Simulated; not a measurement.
**C4H9Br (SMILES CCCCBr): HF/6-31G(d) (spherical functions)**

What is the electronic atomisation energy of C4H9Br at HF/6-31G* (spherical functions)? 

Program for the calculation: unnamed code.

42 further runs of the same task are left out: 42 set aside as unsound or not needed. Runs told in other sessions of the task aren't counted.

## 1. The system as given

C4H9Br: 14 atoms, total charge 0, spin state singlet. As SMILES, `CCCCBr`. The coordinates come from a PBE0-D4/def2-TZVP relaxation. This is one conformer, not always the lowest.

Bond lengths: C1–C2 1.518 Å, C2–C3 1.519 Å, C3–C4 1.509 Å, C4–Br5 1.953 Å, C1–H6 1.094 Å, C1–H7 1.093 Å, C1–H8 1.092 Å, C2–H9 1.094 Å, C2–H10 1.096 Å, C3–H11 1.095 Å, C3–H12 1.099 Å, C4–H13 1.089 Å, C4–H14 1.088 Å. Some angles: C1–C2–C3 112.5°, C2–C3–C4 114.6°, C3–C4–Br5 112.5°, C1–C2–H9 109.9°, C1–C2–H10 109.8°, C3–C2–H9 109.1°, C3–C2–H10 109.1°, C2–C1–H6 111.4°, C2–C1–H7 111.1°, C2–C1–H8 111.4°.

## 2. The energy at HF/6-31G(d) (spherical functions)

Contents of input.yaml:

```yaml
crystal:
  periodic: [false, false, false]
  atoms:
    - {symbol: C, position_ang: [-1.516500, 0.760050, 0.991960]}
    - {symbol: C, position_ang: [-0.650650, 0.363290, -0.190420]}
    - {symbol: C, position_ang: [0.578470, -0.424140, 0.228600]}
    - {symbol: C, position_ang: [1.459110, -0.870240, -0.912380]}
    - {symbol: Br, position_ang: [2.304120, 0.629030, -1.836590]}
    - {symbol: H, position_ang: [-1.867060, -0.118230, 1.541580]}
    - {symbol: H, position_ang: [-0.959630, 1.387090, 1.693700]}
    - {symbol: H, position_ang: [-2.395290, 1.322980, 0.670930]}
    - {symbol: H, position_ang: [-0.334750, 1.256960, -0.736500]}
    - {symbol: H, position_ang: [-1.237300, -0.236170, -0.896350]}
    - {symbol: H, position_ang: [1.172270, 0.156930, 0.941720]}
    - {symbol: H, position_ang: [0.263390, -1.333560, 0.758370]}
    - {symbol: H, position_ang: [0.898830, -1.401790, -1.680720]}
    - {symbol: H, position_ang: [2.285010, -1.492170, -0.573910]}
basis:
  gaussian: {orbitals: 6-31G_st_-spherical.json}
hamiltonian: {xc: hf}
accuracy: high
output: {orbitals: {seedname: orbitals}}
```

The basis set 6-31G* is read from a file made from the Basis Set Exchange's data (not shown).

The run is started by

```sh
$ dft run input.yaml --threads 1 --pin off --max-ram 3480MiB --events-out events.jsonl --progress --plain --runs-dir runs
```

What it wrote:

```text
Warning: RAYON_NUM_THREADS=1 ignored (pool sized by the plan → 1); use --threads N
Functional definition: HF
  name "HF"
  exchange = exact_x
  correlation = 0
2548 factors; integrals over basis functions are off by at most 1.3e-8 eV
mean field evaluation 1: about -74252.6873 eV, gradient 2.6e1 eV
mean field evaluation 2: about -74252.7876 eV, gradient 2.6e1 eV
mean field evaluation 4: about -74254.9133 eV, gradient 3.1e0 eV
mean field evaluation 8: about -74254.9425 eV, gradient 1.3e-1 eV
mean field -74254.94261599 eV, -2728.8188093300 hartree, gradient 3.4e-8 eV, S^2 0.000000; 0 other end points of the search recorded, 0 dependent functions left out
reference -74254.94261599 eV, -2728.8188093300 hartree; 34, 34 occupied and 72, 72 virtual orbitals, 2548 factors
Total energy: -74254.94261599 eV, -2728.8188093300 hartree
```

Wall time 3.6 s (1 thread of Intel Xeon 6975P-C (Granite Rapids), shared host); peak memory 0.41 GiB.

## 3. The Br atom at the same level

Contents of input.yaml:

```yaml
crystal:
  periodic: [false, false, false]
  atoms:
    - {symbol: Br, position_ang: [0.000000, 0.000000, 0.000000]}
basis:
  gaussian:
    orbitals: 6-31G_st_-spherical.json
magnetization:
  spin_polarized: true
  initial_magnetization: 1
hamiltonian:
  xc: hf
accuracy: high
```

The basis set 6-31G* is read from a file made from the Basis Set Exchange's data (not shown).

The run is started by

```sh
$ dft run input.yaml --threads 1 --pin off --max-ram 3480MiB --events-out events.jsonl --progress --plain --runs-dir runs
```

What it wrote:

```text
Warning: RAYON_NUM_THREADS=1 ignored (pool sized by the plan → 1); use --threads N
[... 4 set-up lines as earlier in the session ...]
308 factors; integrals over basis functions are off by at most 4.8e-9 eV
mean field evaluation 1: about -69989.8372 eV, gradient 4.0e0 eV
mean field evaluation 2: about -69989.8422 eV, gradient 4.0e0 eV
mean field evaluation 4: about -69989.9647 eV, gradient 4.3e-1 eV
mean field evaluation 8: about -69989.9660 eV, gradient 2.0e-3 eV
mean field evaluation 16: about -69989.3760 eV, gradient 7.7e0 eV
mean field evaluation 32: about -69989.8426 eV, gradient 4.0e0 eV
mean field -69989.96598188 eV, -2572.0838089314 hartree, gradient 2.0e-8 eV, S^2 0.755647; 0 other end points of the search recorded, 0 dependent functions left out
reference -69989.96598188 eV, -2572.0838089314 hartree; 18, 17 occupied and 14, 15 virtual orbitals, 308 factors
Total energy: -69989.96598188 eV, -2572.0838089314 hartree
```

Wall time 0.22 s (1 thread of Intel Xeon 6975P-C (Granite Rapids), shared host).

## 4. The C atom

Contents of in.yaml:

```yaml
crystal:
  periodic: [false, false, false]
  atoms:
    - {symbol: C, position_ang: [0.000000, 0.000000, 0.000000]}
basis:
  gaussian: {orbitals: 6-31G_st_-spherical.json}
magnetization: {spin_polarized: true, initial_magnetization: 2}
hamiltonian: {xc: hf}
accuracy: high
```

The basis set 6-31G* is read from a file made from the Basis Set Exchange's data (not shown).

Run the same way, it converges to -37.68058 Eh (log not shown).

## 5. The H atom, same level

Contents of input.yaml:

```yaml
crystal:
  periodic: [false, false, false]
  atoms:
    - symbol: H
      position_ang: [0.000000, 0.000000, 0.000000]
basis:
  gaussian:
    orbitals: "6-31G*"
hamiltonian:
  xc: hf
accuracy: high
magnetization:
  spin_polarized: true
  initial_magnetization: 1
```

Run the same way, it converges to -0.49823 Eh (log not shown).

## 6. Summary of results

At HF/6-31G* (spherical functions):

| quantity | value |
| --- | --- |
| molecule: total energy | -2728.81881 Eh |
| molecule: HOMO energy | -10.69 eV |
| molecule: LUMO energy | 4.35 eV |
| molecule: HOMO–LUMO gap | 15.04 eV |
| Br atom: total energy | -2572.08381 Eh |
| Br atom: ⟨S²⟩ | 0.756 |
| C atom: total energy | -37.68058 Eh |
| C atom: ⟨S²⟩ | 2.005 |
| H atom: total energy | -0.49823 Eh |
| H atom: ⟨S²⟩ | 0.750 |
| electronic atomisation energy | 41.595 eV |

What this shows: Taking the molecule apart into free atoms costs 41.60 eV (959 kcal/mol), before zero-point energy and without spin-orbit coupling. Hartree–Fock lacks the correlation of the bonding pairs, which as a rule makes this value much too low; in minimal bases other errors can mask that.
